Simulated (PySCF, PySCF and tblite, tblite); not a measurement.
# C5H4O3: conformers and averaged spectra, part 2 of 2

PySCF and tblite. Atoms count from 0. The steps go on from the part before.

## 11. Excited states, conformer 1: wB97X-D/def2-SVPD in chloroform

What the job is given:

```
{"job": {"xc": "wB97X-D", "basis": "def2-SVPD", "nstates": 8, "ntriplets": 0, "solvent": "chloroform", "kind": "uv"}, "charge": 0, "multiplicity": 1}
O      2.176002    -1.120846    -0.443382
C      1.575667    -0.097621    -0.234986
O      2.177818     1.101806    -0.186357
C      0.129437    -0.008255    -0.006049
C     -0.792695    -1.105301    -0.003046
C     -2.009671    -0.557796     0.252082
O     -1.901582     0.785250     0.404842
C     -0.614634     1.112813     0.248822
H      3.119015     0.937925    -0.348616
H     -0.550352    -2.151368    -0.172309
H     -3.010092    -0.969636     0.353413
H     -0.353350     2.163417     0.342233
```

The program printed:

```text
coarse grid: 11168 points
cycle   1  E = -417.9219405904  dE =  1.933e+00  |g| = 9.780e-01  |ddm| = 6.324e+00
cycle   2  E = -417.8367324994  dE =  8.521e-02  |g| = 1.255e+00  |ddm| = 3.466e+00
cycle   3  E = -418.1106177471  dE = -2.739e-01  |g| = 1.328e-01  |ddm| = 2.249e+00
cycle   4  E = -418.1134243895  dE = -2.807e-03  |g| = 6.528e-02  |ddm| = 2.605e-01
cycle   5  E = -418.1142415981  dE = -8.172e-04  |g| = 1.098e-02  |ddm| = 1.132e-01
cycle   6  E = -418.1142735698  dE = -3.197e-05  |g| = 5.472e-03  |ddm| = 4.012e-02
cycle   7  E = -418.1142819941  dE = -8.424e-06  |g| = 1.341e-03  |ddm| = 1.448e-02
final grid: 111152 points
cycle   8  E = -418.1896434450  dE = -9.485e-05  |g| = 4.083e-03  |ddm| = 1.748e-01
cycle   9  E = -418.1896461194  dE = -2.674e-06  |g| = 3.472e-03  |ddm| = 2.296e-02
cycle  10  E = -418.1896483819  dE = -2.263e-06  |g| = 7.037e-04  |ddm| = 5.542e-03
cycle  11  E = -418.1896485463  dE = -1.644e-07  |g| = 3.529e-04  |ddm| = 2.988e-03
cycle  12  E = -418.1896485795  dE = -3.316e-08  |g| = 1.164e-04  |ddm| = 7.976e-04
cycle  13  E = -418.1896485852  dE = -5.730e-09  |g| = 4.763e-05  |ddm| = 4.188e-04
cycle  14  E = -418.1896485863  dE = -1.085e-09  |g| = 1.687e-05  |ddm| = 1.603e-04
cycle  15  E = -418.1896485864  dE = -1.426e-10  |g| = 5.552e-06  |ddm| = 5.983e-05
converged SCF energy = -418.1896485864

Static polarisability (au): isotropic 81.883, principal 50.961 89.762 104.927

Singlet excitations
state   eV       nm        f      main configurations
  1   5.4874    225.9   0.11271   H->L 0.97
  2   5.6355    220.0   0.00001   H-2->L 0.90
  3   6.5068    190.5   0.03468   H-1->L 0.59, H->L+1 0.38
  4   6.8124    182.0   0.66056   H->L+1 0.58, H-1->L 0.36
  5   7.1427    173.6   0.00265   H->L+2 0.59, H->L+3 0.32
  6   7.7777    159.4   0.06251   H-3->L 0.82
  7   8.0091    154.8   0.03467   H->L+3 0.48, H->L+2 0.19, H->L+5 0.14
  8   8.0350    154.3   0.15554   H-1->L+1 0.84
```

It took 27 s on 1 thread of Arm Neoverse V2, shared host; peak memory 0.94 GiB.

In short: HOMO -9.00 eV, LUMO 0.64 eV; dipole 2.02 D; S1 5.49 eV.

## 12. Excited states, conformer 2: wB97X-D/def2-SVPD in chloroform

What the job is given:

```
{"job": {"xc": "wB97X-D", "basis": "def2-SVPD", "nstates": 8, "ntriplets": 0, "solvent": "chloroform", "kind": "uv"}, "charge": 0, "multiplicity": 1}
O      2.268622    -1.132145    -0.339621
C      1.592282    -0.146640    -0.181713
O      2.115138     1.083165    -0.066525
C      0.127417    -0.139580    -0.093059
C     -0.773122     0.963059     0.081873
C     -2.018077     0.417574     0.094581
O     -1.946425    -0.927424    -0.057990
C     -0.657117    -1.259123    -0.170563
H      3.075849     0.975328    -0.135609
H     -0.507980     2.012266     0.182189
H     -3.016732     0.832958     0.198591
H     -0.416388    -2.310962    -0.300086
```

The program printed:

```text
coarse grid: 11168 points
cycle   1  E = -417.9223278011  dE =  1.933e+00  |g| = 9.787e-01  |ddm| = 6.508e+00
cycle   2  E = -417.8384860163  dE =  8.384e-02  |g| = 1.254e+00  |ddm| = 3.470e+00
cycle   3  E = -418.1111746598  dE = -2.727e-01  |g| = 1.317e-01  |ddm| = 2.197e+00
cycle   4  E = -418.1139186334  dE = -2.744e-03  |g| = 6.646e-02  |ddm| = 2.796e-01
cycle   5  E = -418.1147832811  dE = -8.646e-04  |g| = 1.056e-02  |ddm| = 1.135e-01
cycle   6  E = -418.1148146459  dE = -3.136e-05  |g| = 5.122e-03  |ddm| = 3.857e-02
cycle   7  E = -418.1148221920  dE = -7.546e-06  |g| = 1.274e-03  |ddm| = 1.323e-02
final grid: 111152 points
cycle   8  E = -418.1893849762  dE = -8.469e-05  |g| = 3.952e-03  |ddm| = 1.689e-01
cycle   9  E = -418.1893874099  dE = -2.434e-06  |g| = 3.435e-03  |ddm| = 2.306e-02
cycle  10  E = -418.1893896386  dE = -2.229e-06  |g| = 6.523e-04  |ddm| = 5.079e-03
cycle  11  E = -418.1893897797  dE = -1.411e-07  |g| = 3.472e-04  |ddm| = 3.075e-03
cycle  12  E = -418.1893898105  dE = -3.077e-08  |g| = 1.082e-04  |ddm| = 7.673e-04
cycle  13  E = -418.1893898150  dE = -4.532e-09  |g| = 4.482e-05  |ddm| = 3.898e-04
cycle  14  E = -418.1893898159  dE = -8.462e-10  |g| = 1.432e-05  |ddm| = 1.481e-04
converged SCF energy = -418.1893898159

Static polarisability (au): isotropic 81.608, principal 50.907 88.976 104.942

Singlet excitations
state   eV       nm        f      main configurations
  1   5.4604    227.1   0.09673   H->L 0.97
  2   5.5759    222.4   0.00007   H-2->L 0.90
  3   6.4995    190.8   0.01344   H-1->L 0.58, H->L+1 0.39
  4   6.8168    181.9   0.69110   H->L+1 0.57, H-1->L 0.38
  5   7.1384    173.7   0.00325   H->L+2 0.58, H->L+3 0.32
  6   7.8050    158.9   0.05194   H-3->L 0.81
  7   8.0077    154.8   0.02678   H->L+3 0.42, H->L+2 0.17, H->L+4 0.14
  8   8.0711    153.6   0.11758   H-1->L+1 0.80
```

Run time: 28 s. Hardware: 1 thread of Arm Neoverse V2, shared host; peak memory 0.93 GiB.

In short: HOMO -8.98 eV, LUMO 0.65 eV; dipole 2.48 D; S1 5.46 eV.

## 13. Averages: properties at WP04/pcSseg-1 in chloroform

What the job is given:

```
{"job": {"study": "conf", "smiles": "O=C(O)c1ccoc1", "search": {"seed": 3612, "n_embed": 90, "ff_keep": 18, "window": 3.0, "nmax": 8, "temps": [150, 200, 250, 298.15, 400], "t_ref": 298.15, "order": 0.001, "geom": true}, "level": {"nmr": {"xc": "WP04", "basis": "pcSseg-1", "solvent": "chloroform"}, "sp": {"xc": "PBE0", "basis": "def2-TZVP", "solvent": "chloroform"}, "j": {"xc": "B3LYP", "basis": {"default": "pcSseg-1", "H": "pcJ-1"}, "nuclei": ["H", "F", "P", "Si", "B"], "top": 4}, "uv": {"xc": "wB97X-D", "basis": "def2-SVPD", "nstates": 8, "ntriplets": 0, "top": 4, "solvent": "chloroform"}}, "kind": "conf"}, "charge": 0, "multiplicity": 1}
O      2.176002    -1.120846    -0.443382
C      1.575667    -0.097621    -0.234986
O      2.177818     1.101806    -0.186357
C      0.129437    -0.008255    -0.006049
C     -0.792695    -1.105301    -0.003046
C     -2.009671    -0.557796     0.252082
O     -1.901582     0.785250     0.404842
C     -0.614634     1.112813     0.248822
H      3.119015     0.937925    -0.348616
H     -0.550352    -2.151368    -0.172309
H     -3.010092    -0.969636     0.353413
H     -0.353350     2.163417     0.342233
```

The program printed:

```text
conformer  sym    E(xTB)   E(DFT)   G(298.15 K)  weight  dipole/D
    1     Cs      0.000    0.000    0.000   0.6116    2.010
    2     Cs      0.101    0.227    0.269   0.3884    2.404

mean shielding (ppm) by class
class atoms           150 K      200 K      250 K   298.15 K      400 K
  0 O  0            -65.688    -65.119    -64.757    -64.516    -64.193
  1 C  1              4.279      4.259      4.245      4.237      4.225
  2 O  2             120.25     120.06    119.939    119.859    119.751
  3 C  3             48.608     48.591      48.58     48.572     48.562
  4 C  4             53.878     53.933     53.968     53.991     54.023
  5 C  5             22.722     22.731     22.737     22.741     22.746
  6 O  6             19.207     19.183     19.168     19.158     19.145
  7 C  7             16.775     16.674      16.61     16.567     16.509
  8 H  8             24.942     24.942     24.942     24.942     24.942
  9 H  9             24.614     24.619     24.622     24.624     24.627
 10 H  10             24.14     24.141     24.141     24.142     24.142
 11 H  11            23.546     23.538     23.534     23.531     23.527
```

Wall time 2.2 min (1 thread of Arm Neoverse V2, shared host). This counts the runs that the step sums up.

The search (ETKDG and KDG, MMFF94s, GFN2-xTB) embedded 90 structures, kept 2 distinct ones after the force field and 2 after xTB; 2 were carried on (window 3.0 kcal/mol at the search's own energies). Energies: PBE0/def2-TZVP in chloroform with D3(BJ).

Conformer by conformer (298 K):

```
no.  group  mirror pair  ΔE xTB  ΔE DFT    ΔG  weight (%)  μ (D)  O0–C1–O2–H8 (°)  O2–C1–C3–C4 (°)     A, B, C (GHz)
  1     Cs           no    0.00    0.00  0.00        61.2   2.01                0              180  5.32, 1.56, 1.21
  2     Cs           no    0.10    0.23  0.27        38.8   2.40                0                0  5.33, 1.56, 1.20
```

Energies in kcal/mol. ΔG holds xTB vibrations and rotation, symmetry numbers and mirror pairs.

Weights (%) by temperature:

```
no.  150 K  200 K  250 K  298 K  400 K
  1   70.9   66.2   63.2   61.2   58.5
  2   29.1   33.8   36.8   38.8   41.5
```

Other ways of weighting, at the same temperature:

```
                      scheme    1   2  mean μ (D)
             DFT free energy   61  39        2.16
DFT energy, symmetry counted   59  41        2.17
            DFT energy alone   59  41        2.17
xTB energy, symmetry counted   54  46        2.19
             xTB free energy   56  44        2.18
       lowest conformer only  100   0        2.01
               equal weights   50  50        2.21
```

Shifts against references run at the same level (¹⁷O H2O 324.9, ¹³C TMS 173.1, ¹H TMS 31.55 ppm of shielding), by class of atoms, at 298 K:

```
atoms                                         environment  no. 1  no. 2  average
   C1                              carboxylic acid carbon  168.7  169.1    168.9
   C7                 aromatic CH next to the ring oxygen  155.7  157.9    156.5
   C5                 aromatic CH next to the ring oxygen  150.5  150.3    150.4
   C3                         substituted aromatic carbon  124.4  124.8    124.5
   C4                                         aromatic CH  119.6  118.4    119.1
  H11  hydrogen on an aromatic CH next to the ring oxygen   7.96   8.11     8.02
  H10  hydrogen on an aromatic CH next to the ring oxygen   7.41   7.39     7.41
   H9                          hydrogen on an aromatic CH   6.97   6.85     6.92
   H8                 hydrogen on an acid hydroxyl oxygen   6.60   6.61     6.61
   O0                                     carbonyl oxygen  394.1  382.0    389.4
   O6                                aromatic ring oxygen  305.5  306.0    305.7
   O2                                acid hydroxyl oxygen  203.5  207.5    205.0
```

Couplings (Hz, B3LYP/pcSseg-1+pcJ-1; one pair named for each class, the eight largest averages at most for each number of bonds), from conformers that hold 100 % of the weight:

```
   pair  bonds  no. 1  no. 2  average
 H9–H10      3    2.2    2.2      2.2
H10–H11      4    1.2    1.3      1.3
```

Effective distances for nuclear Overhauser effects, ⟨r⁻⁶⟩^(−1/6) as a mean over all pairs of two classes, so longer than the nearest pair where a class holds remote atoms (Å): H9···H10 2.78; H8···H11 3.98; H8···H9 4.17.

Lowest and brightest singlet by conformer (wB97X-D/def2-SVPD in chloroform): no. 1 5.49 and 6.81 eV; no. 2 5.46 and 6.82 eV.

## 14. Shieldings, conformer 1: PBE0/pcSseg-1 in acetonitrile

What the job is given:

```
{"job": {"xc": "PBE0", "basis": "pcSseg-1", "solvent": "acetonitrile", "kind": "nmr", "pop": false}, "charge": 0, "multiplicity": 1}
O      2.176002    -1.120846    -0.443382
C      1.575667    -0.097621    -0.234986
O      2.177818     1.101806    -0.186357
C      0.129437    -0.008255    -0.006049
C     -0.792695    -1.105301    -0.003046
C     -2.009671    -0.557796     0.252082
O     -1.901582     0.785250     0.404842
C     -0.614634     1.112813     0.248822
H      3.119015     0.937925    -0.348616
H     -0.550352    -2.151368    -0.172309
H     -3.010092    -0.969636     0.353413
H     -0.353350     2.163417     0.342233
```

The program printed:

```text
coarse grid: 11168 points
cycle   1  E = -417.8785023829  dE =  1.751e+00  |g| = 9.405e-01  |ddm| = 3.439e+00
cycle   2  E = -417.6219028108  dE =  2.566e-01  |g| = 1.521e+00  |ddm| = 1.927e+00
cycle   3  E = -418.0294817177  dE = -4.076e-01  |g| = 2.241e-01  |ddm| = 1.357e+00
cycle   4  E = -418.0380882585  dE = -8.607e-03  |g| = 7.403e-02  |ddm| = 1.996e-01
cycle   5  E = -418.0390027676  dE = -9.145e-04  |g| = 1.379e-02  |ddm| = 5.000e-02
cycle   6  E = -418.0390415194  dE = -3.875e-05  |g| = 4.836e-03  |ddm| = 1.526e-02
cycle   7  E = -418.0390461434  dE = -4.624e-06  |g| = 1.650e-03  |ddm| = 4.661e-03
final grid: 111152 points
cycle   8  E = -418.1161548282  dE = -8.627e-06  |g| = 1.532e-02  |ddm| = 3.018e-02
cycle   9  E = -418.1160747803  dE =  8.005e-05  |g| = 2.597e-02  |ddm| = 2.805e-02
cycle  10  E = -418.1161960572  dE = -1.213e-04  |g| = 1.947e-03  |ddm| = 1.845e-02
cycle  11  E = -418.1161968290  dE = -7.718e-07  |g| = 2.716e-04  |ddm| = 1.452e-03
cycle  12  E = -418.1161968371  dE = -8.152e-09  |g| = 1.606e-04  |ddm| = 2.733e-04
cycle  13  E = -418.1161968419  dE = -4.794e-09  |g| = 4.319e-05  |ddm| = 1.423e-04
cycle  14  E = -418.1161968423  dE = -3.475e-10  |g| = 1.125e-05  |ddm| = 4.218e-05
converged SCF energy = -418.1161968423

GIAO shielding tensors (ppm)
atom      isotropic    diamagn.    paramagn.     s11        s22        s33       span
  0 O      -58.603     403.917    -462.520   -266.627   -181.489    272.306    538.932
  1 C       16.948     244.956    -228.008    -75.574     48.231     78.188    153.762
  2 O      129.938     392.711    -262.773    -25.459    155.585    259.689    285.148
  3 C       62.835     258.697    -195.862     -3.376     56.456    135.426    138.801
  4 C       67.532     248.854    -181.322    -22.215     64.211    160.600    182.814
  5 C       35.000     253.539    -218.539    -41.774     42.721    104.055    145.829
  6 O       21.669     396.841    -375.172   -125.102    -61.356    251.466    376.569
  7 C       29.982     250.914    -220.932    -46.956     26.284    110.620    157.576
  8 H       24.568      28.493      -3.925     20.024     20.629     33.050     13.025
  9 H       24.054      30.868      -6.814     21.524     24.830     25.809      4.285
 10 H       23.534      28.507      -4.972     20.352     24.755     25.496      5.144
 11 H       22.993      29.868      -6.875     19.558     23.818     25.602      6.044
```

It took 12 s on 1 thread of Arm Neoverse V2, shared host; peak memory 0.93 GiB.

Key values: HOMO -7.16 eV, LUMO -1.02 eV; dipole 2.04 D.

## 15. Shieldings, conformer 2: PBE0/pcSseg-1 in acetonitrile

What the job is given:

```
{"job": {"xc": "PBE0", "basis": "pcSseg-1", "solvent": "acetonitrile", "kind": "nmr", "pop": false}, "charge": 0, "multiplicity": 1}
O      2.268622    -1.132145    -0.339621
C      1.592282    -0.146640    -0.181713
O      2.115138     1.083165    -0.066525
C      0.127417    -0.139580    -0.093059
C     -0.773122     0.963059     0.081873
C     -2.018077     0.417574     0.094581
O     -1.946425    -0.927424    -0.057990
C     -0.657117    -1.259123    -0.170563
H      3.075849     0.975328    -0.135609
H     -0.507980     2.012266     0.182189
H     -3.016732     0.832958     0.198591
H     -0.416388    -2.310962    -0.300086
```

The program printed:

```text
coarse grid: 11168 points
cycle   1  E = -417.8780959165  dE =  1.751e+00  |g| = 9.416e-01  |ddm| = 3.432e+00
cycle   2  E = -417.6223251679  dE =  2.558e-01  |g| = 1.521e+00  |ddm| = 1.912e+00
cycle   3  E = -418.0294246031  dE = -4.071e-01  |g| = 2.225e-01  |ddm| = 1.345e+00
cycle   4  E = -418.0378640100  dE = -8.439e-03  |g| = 7.603e-02  |ddm| = 2.003e-01
cycle   5  E = -418.0388563996  dE = -9.924e-04  |g| = 1.383e-02  |ddm| = 5.431e-02
cycle   6  E = -418.0388970291  dE = -4.063e-05  |g| = 4.342e-03  |ddm| = 1.549e-02
cycle   7  E = -418.0389008832  dE = -3.854e-06  |g| = 1.235e-03  |ddm| = 3.968e-03
final grid: 111152 points
cycle   8  E = -418.1158682038  dE = -1.185e-05  |g| = 1.437e-02  |ddm| = 2.916e-02
cycle   9  E = -418.1157998719  dE =  6.833e-05  |g| = 2.418e-02  |ddm| = 2.647e-02
cycle  10  E = -418.1159044227  dE = -1.046e-04  |g| = 2.096e-03  |ddm| = 1.739e-02
cycle  11  E = -418.1159052993  dE = -8.766e-07  |g| = 2.937e-04  |ddm| = 1.559e-03
cycle  12  E = -418.1159053105  dE = -1.121e-08  |g| = 1.513e-04  |ddm| = 2.878e-04
cycle  13  E = -418.1159053148  dE = -4.323e-09  |g| = 4.347e-05  |ddm| = 1.377e-04
cycle  14  E = -418.1159053151  dE = -3.481e-10  |g| = 1.156e-05  |ddm| = 4.238e-05
converged SCF energy = -418.1159053151

GIAO shielding tensors (ppm)
atom      isotropic    diamagn.    paramagn.     s11        s22        s33       span
  0 O      -45.093     403.631    -448.724   -232.911   -175.605    273.236    506.147
  1 C       16.581     244.728    -228.147    -77.091     48.224     78.610    155.701
  2 O      125.057     392.532    -267.475    -25.166    154.835    245.501    270.667
  3 C       62.334     258.676    -196.342     -8.158     59.120    136.041    144.199
  4 C       68.336     248.394    -180.058    -17.105     62.945    159.168    176.273
  5 C       35.174     253.723    -218.549    -40.159     42.661    103.019    143.179
  6 O       21.616     396.866    -375.250   -128.005    -68.239    261.091    389.096
  7 C       28.201     251.115    -222.914    -53.425     27.906    110.124    163.549
  8 H       24.573      28.503      -3.930     20.165     20.683     32.872     12.707
  9 H       24.125      30.517      -6.392     21.480     24.867     26.029      4.549
 10 H       23.562      28.572      -5.010     20.384     24.750     25.550      5.166
 11 H       22.876      30.099      -7.223     19.647     23.577     25.404      5.757
```

Run time: 12 s. Hardware: 1 thread of Arm Neoverse V2, shared host; peak memory 0.93 GiB.

This run: HOMO -7.15 eV, LUMO -1.01 eV; dipole 2.45 D.

## 16. Averages: properties at PBE0/pcSseg-1 in acetonitrile

What the job is given:

```
{"job": {"study": "conf", "smiles": "O=C(O)c1ccoc1", "search": {"seed": 3612, "n_embed": 90, "ff_keep": 18, "window": 3.0, "nmax": 8, "temps": [150, 200, 250, 298.15, 400], "t_ref": 298.15, "order": 0.001, "geom": true}, "level": {"nmr": {"xc": "PBE0", "basis": "pcSseg-1", "solvent": "acetonitrile"}, "change": "PBE0/pcSseg-1; solvent acetonitrile", "top": 4}, "kind": "conf"}, "charge": 0, "multiplicity": 1}
O      2.176002    -1.120846    -0.443382
C      1.575667    -0.097621    -0.234986
O      2.177818     1.101806    -0.186357
C      0.129437    -0.008255    -0.006049
C     -0.792695    -1.105301    -0.003046
C     -2.009671    -0.557796     0.252082
O     -1.901582     0.785250     0.404842
C     -0.614634     1.112813     0.248822
H      3.119015     0.937925    -0.348616
H     -0.550352    -2.151368    -0.172309
H     -3.010092    -0.969636     0.353413
H     -0.353350     2.163417     0.342233
```

The program printed:

```text
conformer  sym    E(xTB)   E(DFT)   G(298.15 K)  weight  dipole/D
    1     Cs      0.000    0.000    0.000   0.5949    2.038
    2     Cs      0.101    0.186    0.228   0.4051    2.452

mean shielding (ppm) by class
class atoms           150 K      200 K      250 K   298.15 K      400 K
  0 O  0            -54.274    -53.712    -53.361     -53.13    -52.822
  1 C  1              16.83     16.815     16.806     16.799     16.791
  2 O  2            128.374    128.171    128.044    127.961    127.849
  3 C  3             62.675     62.654     62.641     62.632     62.621
  4 C  4              67.79     67.823     67.844     67.858     67.876
  5 C  5             35.056     35.063     35.068     35.071     35.075
  6 O  6             21.652      21.65     21.648     21.647     21.646
  7 C  7             29.412     29.338     29.291     29.261      29.22
  8 H  8             24.569      24.57      24.57      24.57      24.57
  9 H  9             24.077      24.08     24.082     24.083     24.085
 10 H  10            23.543     23.544     23.545     23.545     23.546
 11 H  11            22.955     22.951     22.948     22.946     22.943
```

It took 24 s on 1 thread of Arm Neoverse V2, shared host. This counts the runs that the step sums up.

Against the first level, at 298 K (shifts, ppm; largest changes first):

```
atoms  WP04/pcSseg-1 in chloroform  PBE0/pcSseg-1 in acetonitrile  change
   O6                        305.7                          321.4   +15.6
   O2                        205.0                          215.0   +10.0
   O0                        389.4                          396.1    +6.7
   C3                        124.5                          122.8    -1.7
   C4                        119.1                          117.6    -1.5
   C7                        156.5                          156.2    -0.3
  H10                         7.41                           7.69   +0.29
  H11                         8.02                           8.29   +0.28
   H9                         6.92                           7.16   +0.23
   C1                        168.9                          168.7    -0.2
```

Weights: from PBE0/def2-TZVP in chloroform energies 1: 61 %, 2: 39 %; from PBE0/pcSseg-1 in acetonitrile energies 1: 59 %, 2: 41 % (with a dispersion term where the level has one and the same thermal terms, so they don't follow from the SCF energies alone). Times: 2.2 min and 24 s.

## 17. What came out

The summary covers parts 1 to 2.

| quantity | value |
| --- | --- |
| conformers | 2; the first in weight is no. 1 (Cs), 61 % at 298 K |
| root-mean-square dipole | 2.17 D |
| averaged ¹³C shifts (WP04/pcSseg-1 in chloroform) | 168.9, 156.5, 150.4, 124.5, 119.1 ppm |
| averaged ¹H shifts (WP04/pcSseg-1 in chloroform) | 8.02, 7.41, 6.92, 6.61 ppm |

Conformer 1 leads with 61 % at 298 K, and its share goes from 71 % at 150 K to 58 % at 400 K. Among conformers over 5 %, C7 differs by 2.1 ppm, while the average moves by 0.3 ppm from 150 to 400 K. Protons on O, N, S or Se exchange and bind to solvent, so their values hold for the lone molecule only. Going from WP04/pcSseg-1 in chloroform to PBE0/pcSseg-1 in acetonitrile moves O6 most, by 15.6 ppm; the energies behind both averages, dispersion terms included where typed, rank the same conformer first.
